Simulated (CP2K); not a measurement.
# UPBE0/TZV2P-MOLOPT-PBE0-GTH (core potential) run of AlClOF (SMILES [O][Al]([F])[Cl]), part 2 of 2

CP2K 2026.2. Earlier steps stand in the parts before.

### 3 The quartet, same level

Input file qs.inp:

```
&force_eval
 method QS
 &dft
  basis_set_file_name BASIS_MOLOPT_UZH
  basis_set_file_name BASIS_ADMM_UZH
  potential_file_name POTENTIAL_UZH
  charge 0
  multiplicity 4
  uks T
  &qs
   method GPW
   eps_default 1.0E-10
  &end qs
  &mgrid
   cutoff 400
   rel_cutoff 50
   ngrids 4
  &end mgrid
  &poisson
   periodic NONE
   poisson_solver MULTIPOLE
  &end poisson
  &scf
   scf_guess ATOMIC
   eps_scf 1.0E-06
   max_scf 50
   &ot ON
    minimizer DIIS
    preconditioner FULL_ALL
   &end ot
   &outer_scf
    eps_scf 1.0E-06
    max_scf 8
   &end outer_scf
  &end scf
  &xc
   &xc_functional
    &pbe
     scale_x 0.75
     scale_c 1.0
    &end pbe
   &end xc_functional
   &hf
    fraction 0.25
    &screening
     eps_schwarz 1.0E-09
     screen_on_initial_p F
    &end screening
    &interaction_potential
     potential_type COULOMB
    &end interaction_potential
    &memory
     max_memory 1050
    &end memory
   &end hf
  &end xc
  &auxiliary_density_matrix_method
   admm_type ADMMS
   exch_correction_func PBEX
  &end auxiliary_density_matrix_method
  &print
   &moments
    periodic F
    reference COM
    max_moment 1
   &end moments
   &mo_cubes
    nlumo 1
    nhomo -1
    write_cube F
   &end mo_cubes
   &hirshfeld OFF
   &end hirshfeld
  &end print
 &end dft
 &subsys
  &cell
   abc [angstrom] 9.3 9.8 9.3
   periodic NONE
  &end cell
  &coord
   O      5.785500     5.770100     5.788850
   Al     4.854100     5.083200     4.510750
   F      5.070300     3.507200     4.145150
   Cl     3.514500     6.292800     3.511150
  &end coord
  &kind O
   basis_set ORB TZV2P-MOLOPT-PBE0-GTH-q6
   basis_set AUX_FIT admm-tzp-q6
   potential GTH-PBE0-q6
  &end kind
  &kind Al
   basis_set ORB TZV2P-MOLOPT-PBE0-GTH-q3
   basis_set AUX_FIT admm-tzp-q3
   potential GTH-PBE0-q3
  &end kind
  &kind F
   basis_set ORB TZV2P-MOLOPT-PBE0-GTH-q7
   basis_set AUX_FIT admm-tzp-q7
   potential GTH-PBE0-q7
  &end kind
  &kind Cl
   basis_set ORB TZV2P-MOLOPT-PBE0-GTH-q7
   basis_set AUX_FIT admm-tzp-q7
   potential GTH-PBE0-q7
  &end kind
 &end subsys
&end force_eval
&global
 project qs
 run_type ENERGY
 print_level MEDIUM
&end global
```

Launch:

```sh
$ OMP_NUM_THREADS=1 cp2k.psmp qs.inp > qs.out
```

What it wrote:

```text
CP2K| version string:                                       CP2K version 2026.2
 CP2K| Input file name                                                    qs.inp

 GLOBAL| Basis set file name                                    BASIS_MOLOPT_UZH
 GLOBAL| Potential file name                                       POTENTIAL_UZH
 GLOBAL| Coordinate file name                                      __STD_INPUT__
 GLOBAL| Method name                                                        CP2K
 GLOBAL| Project name                                                         qs
 GLOBAL| Run type                                                         ENERGY
 GLOBAL| FFT library                                                       FFTW3
 GLOBAL| Diagonalization library                                       ScaLAPACK
 GLOBAL| Global print level                                               MEDIUM
 GLOBAL| Total number of message passing processes                             1
 GLOBAL| Number of threads for this process                                    1
 GLOBAL| CPU model name                                                  UNKNOWN

 CELL| Volume [angstrom^3]:                                           847.602000
 CELL| Vector a [angstrom]:       9.300     0.000     0.000   |a| =     9.300000
 CELL| Vector b [angstrom]:       0.000     9.800     0.000   |b| =     9.800000
 CELL| Vector c [angstrom]:       0.000     0.000     9.300   |c| =     9.300000
 CELL| Angle (b,c), alpha [degree]:                                    90.000000
 CELL| Angle (a,c), beta  [degree]:                                    90.000000
 CELL| Angle (a,b), gamma [degree]:                                    90.000000
 CELL| Numerically orthorhombic:                                             YES
 CELL| Periodicity                                                          NONE

 GENERATE|  Preliminary Number of Bonds generated:                             0
 GENERATE|  Achieved consistency in connectivity generation.

 PW_GRID| Information for grid number                                          1
 PW_GRID| Cutoff [a.u.]                                                     33.2
 PW_GRID| spherical cutoff:                                                   NO
 PW_GRID|   Bounds   1              0      49                Points:          50
 PW_GRID|   Bounds   2              0      49                Points:          50
 PW_GRID|   Bounds   3              0      49                Points:          50
 PW_GRID| Volume element (a.u.^3)  0.4576E-01     Volume (a.u.^3)      5719.9019
 PW_GRID| Grid span                                                    HALFSPACE

 DFT| Spin unrestricted (spin-polarized) Kohn-Sham calculation               UKS
 DFT| Multiplicity                                                             4
 DFT| Number of spin states                                                    2
 DFT| Charge                                                                   0
 DFT| Self-interaction correction (SIC)                                       NO
 DFT| Cutoffs: density                                              1.000000E-10
 DFT|          gradient                                             1.000000E-10
 DFT|          tau                                                  1.000000E-10
 DFT|          cutoff_smoothing_range                               0.000000E+00
 DFT| XC density smoothing                                                  NONE
 DFT| XC derivatives                                                          PW

 FUNCTIONAL| PBE:

 QS| Method:                                                                 GPW
 QS| Density plane wave grid type                        NON-SPHERICAL FULLSPACE
 QS| Number of grid levels:                                                    4
 QS| Density cutoff [a.u.]:                                                200.0
 QS| Multi grid cutoff [a.u.]: 1) grid level                               200.0
 QS|                           2) grid level                                66.7
 QS|                           3) grid level                                22.2
 QS|                           4) grid level                                 7.4
 QS| Grid level progression factor:                                          3.0
 QS| Relative density cutoff [a.u.]:                                        25.0
 QS| Interaction thresholds: eps_pgf_orb:                                1.0E-05
 QS|                         eps_filter_matrix:                          0.0E+00
 QS|                         eps_core_charge:                            1.0E-12
 QS|                         eps_rho_gspace:                             1.0E-10
 QS|                         eps_rho_rspace:                             1.0E-10
 QS|                         eps_gvg_rspace:                             1.0E-05
 QS|                         eps_ppl:                                    1.0E-02
 QS|                         eps_ppnl:                                   1.0E-07

 ADMM| Specific ADMM type specified                                        ADMMS
 ADMM| Density matrix purification method                                   NONE
 ADMM| Orbital projection with charge constrain
 ADMM| Use Merlot (2014) scaling model
 ADMM| eps_filter                                                0.000000000
 ADMM| Exchange functional in correction term                               PBEX

 ATOMIC KIND INFORMATION

  1. Atomic kind: O                                     Number of atoms:       1

     Orbital Basis Set                                  TZV2P-MOLOPT-PBE0-GTH-q6

[... 233 lines left out ...]
  Decoupling Energy:                                               0.0036889859
[... 4 lines left out ...]
  Decoupling Energy:                                               0.0005953948
[... 3 lines left out ...]
  Decoupling Energy:                                               0.0002117671
[... 3 lines left out ...]
  Decoupling Energy:                                               0.0002918158
[... 3 lines left out ...]
  Decoupling Energy:                                               0.0003611362
[... 3 lines left out ...]
  Decoupling Energy:                                               0.0003873282
[... 3 lines left out ...]
  Decoupling Energy:                                               0.0003859222
[... 3 lines left out ...]
  Decoupling Energy:                                               0.0004341257
[... 3 lines left out ...]
  Decoupling Energy:                                               0.0004635547
[... 3 lines left out ...]
  Decoupling Energy:                                               0.0004254590
[... 3 lines left out ...]
  Decoupling Energy:                                               0.0004281157
[... 3 lines left out ...]
  Decoupling Energy:                                               0.0004316712
[... 3 lines left out ...]
  Decoupling Energy:                                               0.0004469135
[... 3 lines left out ...]
  Decoupling Energy:                                               0.0004595040
[... 3 lines left out ...]
  Decoupling Energy:                                               0.0004596017
[... 3 lines left out ...]
  Decoupling Energy:                                               0.0004574413
[... 3 lines left out ...]
  Decoupling Energy:                                               0.0004533410
[... 3 lines left out ...]
  Decoupling Energy:                                               0.0004517738
[... 3 lines left out ...]
  Decoupling Energy:                                               0.0004530531
[... 3 lines left out ...]
  Decoupling Energy:                                               0.0004532909
[... 3 lines left out ...]
  Decoupling Energy:                                               0.0004574644
[... 3 lines left out ...]
  Decoupling Energy:                                               0.0004541688
[... 3 lines left out ...]
  Decoupling Energy:                                               0.0004534383
[... 3 lines left out ...]
  Decoupling Energy:                                               0.0004507047
[... 3 lines left out ...]
  Decoupling Energy:                                               0.0004498291
[... 13 lines left out ...]
  Core Hamiltonian energy:                                     38.85164428442744
[... 1 line left out ...]
  Exchange-correlation energy:                                 -9.02937548111273
[... 2 lines left out ...]
  Total energy:                                               -57.11072854660318
[... 14 lines left out ...]
  Step     Update method      Time    Convergence         Total energy    Change
[... 3 lines left out ...]
  Decoupling Energy:                                               0.0004472077
[... 3 lines left out ...]
  Decoupling Energy:                                               0.0004472930
[... 3 lines left out ...]
  Decoupling Energy:                                               0.0004434660
[... 3 lines left out ...]
  Decoupling Energy:                                               0.0004445114
[... 3 lines left out ...]
  Decoupling Energy:                                               0.0004435223
[... 3 lines left out ...]
  Decoupling Energy:                                               0.0004440028
[... 3 lines left out ...]
  Decoupling Energy:                                               0.0004443531
[... 3 lines left out ...]
  Decoupling Energy:                                               0.0004445418
[... 3 lines left out ...]
  Decoupling Energy:                                               0.0004447886
[... 1 line left out ...]
  Decoupling Energy:                                               0.0004447908
    19 OT DIIS     0.15E+00    4.8     0.00000297       -57.1116613365 -1.47E-08
  Decoupling Energy:                                               0.0004447345
    20 OT DIIS     0.15E+00    4.8     0.00000322       -57.1116613487 -1.22E-08
  Decoupling Energy:                                               0.0004447356
    21 OT DIIS     0.15E+00    4.9     0.00000133       -57.1116613567 -8.02E-09
  Decoupling Energy:                                               0.0004447219
    22 OT DIIS     0.15E+00    4.8     0.00000079       -57.1116613603 -3.58E-09

  *** SCF run converged in    22 steps ***

  Electronic density on regular grids:        -22.9999999734        0.0000000266
  Core density on regular grids:               22.9999999984       -0.0000000016
  Total charge density on r-space grids:        0.0000000249
  Total charge density g-space grids:           0.0000000249

  Overlap energy of the core charge distribution:               0.00000001247899
  Self energy of the core charge distribution:               -145.72932563189244
  Core Hamiltonian energy:                                     38.85034525885520
  Hartree energy:                                              61.50193575117688
  Exchange-correlation energy:                                 -9.02920827637087
  Hartree-Fock Exchange energy:                                -2.70540847452574

  Total energy:                                               -57.11166136027799

  outer SCF iter =    2 RMS gradient =   0.79E-06 energy =        -57.1116613603
  outer SCF loop converged in   2 iterations or   72 steps

  Integrated spin density:                                          2.9999999982
  Integrated absolute spin density:                                 3.0292478104
  Ideal and single determinant S**2 :                    3.750000       3.763356

 !-----------------------------------------------------------------------------!
                     Mulliken Population Analysis

 #  Atom  Element  Kind  Atomic population (alpha,beta) Net charge  Spin moment
       1     O        1         3.710950     2.162413     0.126637     1.548536
       2     Al       2         1.866676     0.754257     0.379067     1.112419
       3     F        3         3.680296     3.702568    -0.382864    -0.022271
       4     Cl       4         3.742078     3.380762    -0.122840     0.361316
 # Total charge and spin       13.000000    10.000000    -0.000000     3.000000

 !-----------------------------------------------------------------------------!

 ELECTRIC/MAGNETIC MOMENTS
  Reference Point [Bohr]              8.62047375     10.07003216      8.09863145
  Charges
    Electronic=    -23.00000000    Core=    23.00000000    Total=    -0.00000000
  Dipoles are based on the traditional operator.
  Dipole moment [Debye]
    X=  0.1859634E+00 Y=  0.2053507E+01 Z=  0.9731030E+00  Total=      2.2800005

  Eigenvalues of the occupied subspace spin            1
 ---------------------------------------------
      -1.19309400     -1.16957072     -0.90110866     -0.57162443
      -0.55485871     -0.54148908     -0.47937691     -0.44962159
      -0.42654856     -0.42324200     -0.40504205     -0.39263948
      -0.13669786
 Fermi Energy [eV] :   -3.719738

  Eigenvalues of the occupied subspace spin            2
 ---------------------------------------------
      -1.18336285     -1.01456125     -0.87313816     -0.50645231
      -0.46013863     -0.43930546     -0.41944710     -0.40935380
      -0.38455720     -0.36723215
 Fermi Energy [eV] :   -9.992895

  Using OT eigensolver for additional unoccupied orbitals spin            1
  Lowest Eigenvalues of the unoccupied subspace spin            1
 -----------------------------------------------------
 OT| Eigensolver reached convergence in 259 iterations
      -0.05419987

  Using OT eigensolver for additional unoccupied orbitals spin            2
  Lowest Eigenvalues of the unoccupied subspace spin            2
 -----------------------------------------------------
 OT| Eigensolver reached convergence in 189 iterations
      -0.29572037

 HOMO - LUMO gap [eV] :    2.244885
 HOMO - LUMO gap [eV] :    1.945935

 ENERGY| Total FORCE_EVAL ( QS ) energy [hartree]            -57.111661360277992

 MEMORY| Estimated peak process memory [MiB]                                1166

 -------------------------------------------------------------------------------
 ----                             MULTIGRID INFO                            ----
 -------------------------------------------------------------------------------
 count for grid        1:          49824          cutoff [a.u.]          200.00
 count for grid        2:          35278          cutoff [a.u.]           66.67
 count for grid        3:          20095          cutoff [a.u.]           22.22
 count for grid        4:           6198          cutoff [a.u.]            7.41
 total gridlevel count  :         111395

 -------------------------------------------------------------------------------
 -                                                                             -
 -                                T I M I N G                                  -
 -                                                                             -
 -------------------------------------------------------------------------------
 SUBROUTINE                       CALLS  ASD         SELF TIME        TOTAL TIME
                                MAXIMUM       AVERAGE  MAXIMUM  AVERAGE  MAXIMUM
 CP2K                                 1  1.0    0.075    0.075  351.857  351.857
 qs_energies                          1  2.0    0.000    0.000  351.199  351.199
 scf_env_do_scf                       1  3.0    0.000    0.000  349.423  349.423
 scf_env_do_scf_inner_loop           72  4.0    0.005    0.005  339.019  339.019
 qs_ks_update_qs_env                 74  5.0    0.001    0.001  331.582  331.582
 rebuild_ks_matrix                   72  6.0    0.000    0.000  331.575  331.575
 qs_ks_build_kohn_sham_matrix        72  7.0    0.010    0.010  331.575  331.575
 qs_vxc_create                      288  9.5    0.006    0.006  244.644  244.644
 xc_rho_set_and_dset_create         288 11.5    3.770    3.770  180.742  180.742
 fft_wrap_pw1pw2                   6995 11.8    0.110    0.110  179.733  179.733
 fft_wrap_pw1pw2_200               4397 13.2    1.190    1.190  171.351  171.351
 xc_vxc_pw_create                   144  9.0    2.688    2.688  157.447  157.447
 admm_mo_merge_ks_matrix             72  8.0    0.000    0.000  120.489  120.489
 merge_ks_matrix_none                72  9.0    0.005    0.005  120.489  120.489
 calc_spin_dep_aux_exch_ener        144 10.0    0.003    0.003  120.300  120.300
 -------------------------------------------------------------------------------

 -------------------------------------------------------------------------------
```

Run time: 5.9 min. Hardware: 1 thread of Arm Neoverse V2, shared host; peak memory 1.1 GiB.

### 4 What came out

The summary covers parts 1 to 2.

At UPBE0/TZV2P-MOLOPT-PBE0-GTH (core potential):

```
                                        quantity         value
                           doublet: total energy  -57.34410 Eh
                          doublet: dipole moment        0.60 D
     doublet: HOMO energy (highest over α and β)      -9.59 eV
      doublet: LUMO energy (lowest over α and β)      -4.85 eV
                                   doublet: ⟨S²⟩         0.754
                           quartet: total energy  -57.11166 Eh
                          quartet: dipole moment        2.28 D
     quartet: HOMO energy (highest over α and β)      -3.72 eV
                                   quartet: ⟨S²⟩         3.763
vertical energy of the quartet above the doublet      6.325 eV
```

In words: At this shape the quartet lies 6.32 eV (610 kJ/mol) above the doublet.
